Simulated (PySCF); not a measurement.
# CH6BO2P: core binding energies at several levels of theory, part 3 of 4

PySCF 2.14.0. Atoms count from 0. Earlier steps stand in the parts before.

## 7. Core-electron binding energies: HF, X2C

The job: settings as JSON, then the geometry in Å.

```
{"job": {"kind": "xps", "xc": "HF"}, "charge": 0, "multiplicity": 1}
C      1.540940     0.079236     0.652192
O      0.502985     0.914421     0.215373
B     -0.720548     0.459210    -0.164172
O     -1.652379     1.366162    -0.547924
P     -1.238648    -1.410619    -0.051415
H      1.176406    -0.709507     1.333135
H      2.275641     0.691431     1.194296
H      2.051845    -0.401538    -0.199058
H     -1.306748     2.265564    -0.481891
H     -0.170428    -1.915272    -0.852987
H     -2.186183    -1.360532    -1.112351
```

Level: delta-SCF UKS HF, pcX-2 on the ionised atom, pcseg-1 elsewhere, spin-free X2C.

Standard output:

```text
ground state, core basis on atom 0 (C), 135 functions
  cycle   1  E = -557.30523999  |g| = 6.22e-01
  cycle   2  E = -557.38416460  |g| = 3.23e-01
  cycle   3  E = -557.40403394  |g| = 6.36e-02
  cycle   4  E = -557.40547564  |g| = 1.25e-02
  cycle   5  E = -557.40555500  |g| = 3.73e-03
  cycle   6  E = -557.40556346  |g| = 1.22e-03
  cycle   7  E = -557.40556439  |g| = 4.69e-04
  E(ground) = -557.40556439 Eh
hole in C 1s of atom 0
  cycle   1  E = -546.10680419  |g| = 1.48e+00
  cycle   2  E = -546.46513305  |g| = 7.45e-01
  cycle   3  E = -546.63991495  |g| = 1.18e-01
  cycle   4  E = -546.64529670  |g| = 3.52e-02
  cycle   5  E = -546.64604601  |g| = 1.80e-02
  cycle   6  E = -546.64660524  |g| = 1.08e-02
  cycle   7  E = -546.64693142  |g| = 4.21e-03
  cycle   8  E = -546.64697212  |g| = 1.84e-03
  cycle   9  E = -546.64697767  |g| = 8.83e-04
  cycle  10  E = -546.64697906  |g| = 4.61e-04
  E(ion) = -546.64697906 Eh   <S^2> = 0.7934   hole on atom = 1.000   binding energy = 292.756 eV
ground state, core basis on atom 1 (O), 135 functions
  cycle   1  E = -557.43734938  |g| = 3.59e-02
  cycle   2  E = -557.43744555  |g| = 6.69e-03
  cycle   3  E = -557.43745184  |g| = 4.10e-03
  cycle   4  E = -557.43745452  |g| = 4.36e-04
  E(ground) = -557.43745452 Eh
hole in O 1s of atom 1
  cycle   1  E = -536.84851003  |g| = 2.21e+00
  cycle   2  E = -537.37229947  |g| = 1.16e+00
  cycle   3  E = -537.65994736  |g| = 1.09e-01
  cycle   4  E = -537.66338896  |g| = 2.82e-02
  cycle   5  E = -537.66377861  |g| = 1.43e-02
  cycle   6  E = -537.66395801  |g| = 5.26e-03
  cycle   7  E = -537.66398925  |g| = 1.59e-03
  cycle   8  E = -537.66399210  |g| = 5.15e-04
  cycle   9  E = -537.66399244  |g| = 1.71e-04
  E(ion) = -537.66399244 Eh   <S^2> = 0.7679   hole on atom = 1.000   binding energy = 538.063 eV
ground state, core basis on atom 2 (B), 135 functions
  cycle   1  E = -557.40539734  |g| = 4.63e-02
  cycle   2  E = -557.40566376  |g| = 2.51e-02
  cycle   3  E = -557.40577063  |g| = 3.97e-03
  cycle   4  E = -557.40577407  |g| = 6.61e-04
  cycle   5  E = -557.40577421  |g| = 2.62e-04
  E(ground) = -557.40577421 Eh
hole in B 1s of atom 2
  cycle   1  E = -549.74722866  |g| = 1.16e+00
  cycle   2  E = -549.99827792  |g| = 5.76e-01
  cycle   3  E = -550.13243929  |g| = 1.46e-01
  cycle   4  E = -550.14194833  |g| = 3.43e-02
  cycle   5  E = -550.14280785  |g| = 1.51e-02
  cycle   6  E = -550.14322418  |g| = 7.86e-03
  cycle   7  E = -550.14337870  |g| = 4.42e-03
  cycle   8  E = -550.14342587  |g| = 2.69e-03
  cycle   9  E = -550.14345035  |g| = 1.32e-03
  cycle  10  E = -550.14345744  |g| = 6.82e-04
  cycle  11  E = -550.14345938  |g| = 3.94e-04
  E(ion) = -550.14345938 Eh   <S^2> = 0.7842   hole on atom = 1.000   binding energy = 197.618 eV
ground state, core basis on atom 3 (O), 135 functions
  cycle   1  E = -557.43515434  |g| = 3.38e-02
  cycle   2  E = -557.43523817  |g| = 6.89e-03
  cycle   3  E = -557.43524443  |g| = 4.07e-03
  cycle   4  E = -557.43524716  |g| = 3.92e-04
  E(ground) = -557.43524716 Eh
hole in O 1s of atom 3
  cycle   1  E = -536.85011566  |g| = 2.20e+00
  cycle   2  E = -537.38697333  |g| = 1.11e+00
  cycle   3  E = -537.64409969  |g| = 1.02e-01
  cycle   4  E = -537.64704083  |g| = 2.68e-02
  cycle   5  E = -537.64740825  |g| = 1.46e-02
  cycle   6  E = -537.64759425  |g| = 5.13e-03
  cycle   7  E = -537.64762579  |g| = 1.48e-03
  cycle   8  E = -537.64762853  |g| = 5.16e-04
  cycle   9  E = -537.64762886  |g| = 1.70e-04
  E(ion) = -537.64762886 Eh   <S^2> = 0.7673   hole on atom = 1.000   binding energy = 538.449 eV
ground state, core basis on atom 4 (P), 146 functions
  cycle   1  E = -557.49967173  |g| = 8.97e-02
  cycle   2  E = -557.49993681  |g| = 2.19e-02
  cycle   3  E = -557.50000002  |g| = 1.09e-02
  cycle   4  E = -557.50002132  |g| = 8.73e-04
  cycle   5  E = -557.50002175  |g| = 4.00e-04
  E(ground) = -557.50002175 Eh
hole in P 1s of atom 4
  cycle   1  E = -477.35448425  |g| = 4.68e+00
  cycle   2  E = -478.34939785  |g| = 1.06e+00
  cycle   3  E = -478.45923258  |g| = 9.78e-02
  cycle   4  E = -478.46150881  |g| = 2.36e-02
  cycle   5  E = -478.46172359  |g| = 7.34e-03
  cycle   6  E = -478.46176158  |g| = 3.02e-03
  cycle   7  E = -478.46177773  |g| = 1.76e-03
  cycle   8  E = -478.46178665  |g| = 9.63e-04
  cycle   9  E = -478.46178920  |g| = 4.28e-04
  E(ion) = -478.46178920 Eh   <S^2> = 0.7547   hole on atom = 1.000   binding energy = 2150.740 eV
hole in P 2p of atom 4
  cycle   1  E = -552.13774052  |g| = 1.34e+00
  cycle   2  E = -552.46531531  |g| = 4.56e-01
  cycle   3  E = -552.50127030  |g| = 3.25e-02
  cycle   4  E = -552.50173874  |g| = 1.67e-02
  cycle   5  E = -552.50187893  |g| = 5.92e-03
  cycle   6  E = -552.50192473  |g| = 2.70e-03
  cycle   7  E = -552.50193977  |g| = 1.40e-03
  cycle   8  E = -552.50194458  |g| = 8.05e-04
  cycle   9  E = -552.50194618  |g| = 3.84e-04
  E(ion) = -552.50194618 Eh   <S^2> = 0.7593   hole on atom = 1.002   binding energy = 136.005 eV
  2p3/2 = 135.732 eV   2p1/2 = 136.584 eV
```

Run time: 18 s. Hardware: 1 thread of Arm Neoverse V1, shared host; peak memory 0.54 GiB.

Binding energies by hole, beside the orbital energy of the ground state; the difference holds orbital relaxation and, for a density functional, its self-interaction error:

| hole | stands for | environment | ΔSCF (eV; 2p as the shell's mean) | −ε (eV) | ⟨S²⟩ |
| --- | --- | --- | --- | --- | --- |
| C1s on C0 | C0 | methyl carbon bonded to O | 292.76 | 307.5 | 0.793 |
| O1s on O1 | O1 | oxygen bonded to C, B | 538.06 | 560.2 | 0.768 |
| B1s on B2 | B2 | boron bonded to 2 O, P | 197.62 | 208.4 | 0.784 |
| O1s on O3 | O3 | oxygen bonded to B, H | 538.45 | 560.1 | 0.767 |
| P1s on P4 | P4 | phosphorus bonded to B, 2 H | 2150.74 | 2180.9 | 0.755 |
| P2p on P4 | P4 | phosphorus bonded to B, 2 H | 136.02 | 145.9 | 0.759 |

With the spin-orbit splitting: P4 2p3/2 135.73, 2p1/2 136.58 eV. The table gives each 2p level as the mean over the whole 2p shell (two parts 2p3/2, one part 2p1/2), which differs a little from the single hole in the log.

## 8. X-ray photoelectron lines: SCAN, X2C

Settings changed since step 7:

```diff
@@ -1,2 +1,2 @@
-{"job": {"kind": "xps", "xc": "HF"}, "charge": 0, "multiplicity": 1}
+{"job": {"kind": "xps", "basis": "pcX-1"}, "charge": 0, "multiplicity": 1}
 C      1.540940     0.079236     0.652192
```

Level: delta-SCF UKS SCAN, pcX-1 on the ionised atom, pcseg-1 elsewhere, spin-free X2C.

Standard output:

```text
ground state, core basis on atom 0 (C), 114 functions
  cycle   1  E = -559.06905737  |g| = 7.73e-01
  cycle   2  E = -558.86282674  |g| = 1.29e+00
  cycle   3  E = -559.18126097  |g| = 1.05e-01
  cycle   4  E = -559.18392089  |g| = 3.19e-02
  cycle   5  E = -559.18421294  |g| = 9.08e-03
  cycle   6  E = -559.18423066  |g| = 4.23e-03
  cycle   7  E = -559.18423556  |g| = 2.07e-03
  cycle   8  E = -559.18423530  |g| = 4.91e-04
  E(ground) = -559.21579063 Eh
hole in C 1s of atom 0
  cycle   1  E = -547.88270204  |g| = 1.49e+00
  cycle   2  E = -545.32849683  |g| = 2.36e+00
  cycle   3  E = -547.88208975  |g| = 1.08e+00
  cycle   4  E = -548.34975095  |g| = 4.42e-01
  cycle   5  E = -548.41874932  |g| = 1.43e-01
  cycle   6  E = -548.42440358  |g| = 7.52e-02
  cycle   7  E = -548.42708134  |g| = 1.95e-02
  cycle   8  E = -548.42721975  |g| = 6.28e-03
  cycle   9  E = -548.42724789  |g| = 2.30e-03
  cycle  10  E = -548.42725259  |g| = 1.22e-03
  cycle  11  E = -548.42725435  |g| = 6.01e-04
  cycle  12  E = -548.42725502  |g| = 1.59e-04
  E(ion) = -548.45858949 Eh   <S^2> = 0.7715   hole on atom = 1.000   binding energy = 292.718 eV
ground state, core basis on atom 1 (O), 114 functions
  cycle   1  E = -559.18640749  |g| = 4.18e-02
  cycle   2  E = -559.18613448  |g| = 4.93e-02
  cycle   3  E = -559.18675077  |g| = 9.05e-03
  cycle   4  E = -559.18675669  |g| = 7.72e-03
  cycle   5  E = -559.18676864  |g| = 4.44e-04
  E(ground) = -559.21585266 Eh
hole in O 1s of atom 1
  cycle   1  E = -538.56992816  |g| = 2.22e+00
  cycle   2  E = -537.36052070  |g| = 2.43e+00
  cycle   3  E = -539.13828028  |g| = 7.06e-01
  cycle   4  E = -539.31378167  |g| = 3.96e-01
  cycle   5  E = -539.37189774  |g| = 1.61e-01
  cycle   6  E = -539.38132433  |g| = 4.57e-02
  cycle   7  E = -539.38234417  |g| = 1.15e-02
  cycle   8  E = -539.38241973  |g| = 5.34e-03
  cycle   9  E = -539.38243591  |g| = 1.06e-03
  cycle  10  E = -539.38243787  |g| = 3.69e-04
  E(ion) = -539.41295700 Eh   <S^2> = 0.7608   hole on atom = 1.000   binding energy = 538.864 eV
ground state, core basis on atom 2 (B), 114 functions
  cycle   1  E = -559.18360307  |g| = 3.37e-02
  cycle   2  E = -559.18332241  |g| = 4.70e-02
  cycle   3  E = -559.18374568  |g| = 9.97e-03
  cycle   4  E = -559.18375756  |g| = 4.44e-03
  cycle   5  E = -559.18376382  |g| = 5.51e-04
  cycle   6  E = -559.18376206  |g| = 3.12e-04
  E(ground) = -559.21687999 Eh
hole in B 1s of atom 2
  cycle   1  E = -551.53494777  |g| = 1.18e+00
  cycle   2  E = -550.11195521  |g| = 1.83e+00
  cycle   3  E = -551.79715988  |g| = 4.42e-01
  cycle   4  E = -551.89268074  |g| = 2.75e-01
  cycle   5  E = -551.93125596  |g| = 1.24e-01
  cycle   6  E = -551.93695261  |g| = 3.10e-02
  cycle   7  E = -551.93712997  |g| = 2.81e-02
  cycle   8  E = -551.93744279  |g| = 7.53e-03
  cycle   9  E = -551.93747811  |g| = 2.28e-03
  cycle  10  E = -551.93748415  |g| = 1.06e-03
  cycle  11  E = -551.93748641  |g| = 4.27e-04
  E(ion) = -551.97084215 Eh   <S^2> = 0.7812   hole on atom = 1.000   binding energy = 197.175 eV
ground state, core basis on atom 3 (O), 114 functions
  cycle   1  E = -559.18572168  |g| = 2.45e-02
  cycle   2  E = -559.18569508  |g| = 1.71e-02
  cycle   3  E = -559.18571740  |g| = 1.28e-02
  cycle   4  E = -559.18574451  |g| = 1.95e-03
  cycle   5  E = -559.18574436  |g| = 6.05e-04
  cycle   6  E = -559.18574530  |g| = 8.79e-05
  E(ground) = -559.21487910 Eh
hole in O 1s of atom 3
  cycle   1  E = -538.57614095  |g| = 2.21e+00
  cycle   2  E = -536.99601898  |g| = 2.47e+00
  cycle   3  E = -539.13330156  |g| = 6.70e-01
  cycle   4  E = -539.29614373  |g| = 3.97e-01
  cycle   5  E = -539.35967715  |g| = 1.74e-01
  cycle   6  E = -539.37003781  |g| = 6.21e-02
  cycle   7  E = -539.37210641  |g| = 1.43e-02
  cycle   8  E = -539.37222988  |g| = 4.82e-03
  cycle   9  E = -539.37224655  |g| = 1.24e-03
  cycle  10  E = -539.37224796  |g| = 4.14e-04
  E(ion) = -539.40371083 Eh   <S^2> = 0.7609   hole on atom = 1.000   binding energy = 539.089 eV
ground state, core basis on atom 4 (P), 126 functions
  cycle   1  E = -559.30012049  |g| = 2.13e-01
  cycle   2  E = -559.30003186  |g| = 4.14e-02
  cycle   3  E = -559.29965221  |g| = 6.16e-02
  cycle   4  E = -559.30045891  |g| = 1.02e-02
  cycle   5  E = -559.30048170  |g| = 3.18e-03
  cycle   6  E = -559.30048467  |g| = 6.79e-04
  cycle   7  E = -559.30048400  |g| = 1.12e-04
  E(ground) = -559.30150689 Eh
hole in P 1s of atom 4
  cycle   1  E = -479.15942471  |g| = 4.71e+00
  cycle   2  E = -479.50785599  |g| = 2.06e+00
  cycle   3  E = -479.98109730  |g| = 7.91e-01
  cycle   4  E = -480.23111984  |g| = 3.91e-01
  cycle   5  E = -480.28471536  |g| = 1.65e-01
  cycle   6  E = -480.29540556  |g| = 4.42e-02
  cycle   7  E = -480.29597148  |g| = 2.43e-02
  cycle   8  E = -480.29619375  |g| = 4.94e-03
  cycle   9  E = -480.29620530  |g| = 1.35e-03
  cycle  10  E = -480.29620635  |g| = 4.62e-04
  E(ion) = -480.29865593 Eh   <S^2> = 0.7519   hole on atom = 1.000   binding energy = 2149.777 eV
hole in P 2p of atom 4
  cycle   1  E = -553.89346468  |g| = 1.38e+00
  cycle   2  E = -553.86899764  |g| = 1.10e+00
  cycle   3  E = -554.22451265  |g| = 3.13e-01
  cycle   4  E = -554.26139713  |g| = 1.61e-01
  cycle   5  E = -554.26948278  |g| = 5.53e-02
  cycle   6  E = -554.27069623  |g| = 2.61e-02
  cycle   7  E = -554.27092835  |g| = 8.71e-03
  cycle   8  E = -554.27096314  |g| = 2.14e-03
  cycle   9  E = -554.27096585  |g| = 7.02e-04
  cycle  10  E = -554.27096650  |g| = 4.28e-04
  E(ion) = -554.28297190 Eh   <S^2> = 0.7532   hole on atom = 1.002   binding energy = 136.561 eV
  2p3/2 = 136.341 eV   2p1/2 = 137.229 eV
```

Run time: 25 s. Hardware: 1 thread of Arm Neoverse V1, shared host; peak memory 0.54 GiB.

The holes in one table. −ε is the ground-state orbital energy:

| hole | stands for | environment | ΔSCF (eV; 2p as the shell's mean) | −ε (eV) | ⟨S²⟩ |
| --- | --- | --- | --- | --- | --- |
| C1s on C0 | C0 | methyl carbon bonded to O | 292.72 | 275.2 | 0.771 |
| O1s on O1 | O1 | oxygen bonded to C, B | 538.86 | 517.0 | 0.761 |
| B1s on B2 | B2 | boron bonded to 2 O, P | 197.17 | 181.2 | 0.781 |
| O1s on O3 | O3 | oxygen bonded to B, H | 539.09 | 516.8 | 0.761 |
| P1s on P4 | P4 | phosphorus bonded to B, 2 H | 2149.78 | 2092.3 | 0.752 |
| P2p on P4 | P4 | phosphorus bonded to B, 2 H | 136.64 | 125.3 | 0.753 |

With the spin-orbit splitting: P4 2p3/2 136.34, 2p1/2 137.23 eV. The table gives each 2p level as the mean over the whole 2p shell (two parts 2p3/2, one part 2p1/2), which differs a little from the single hole in the log.

[end of part 3 of 4]
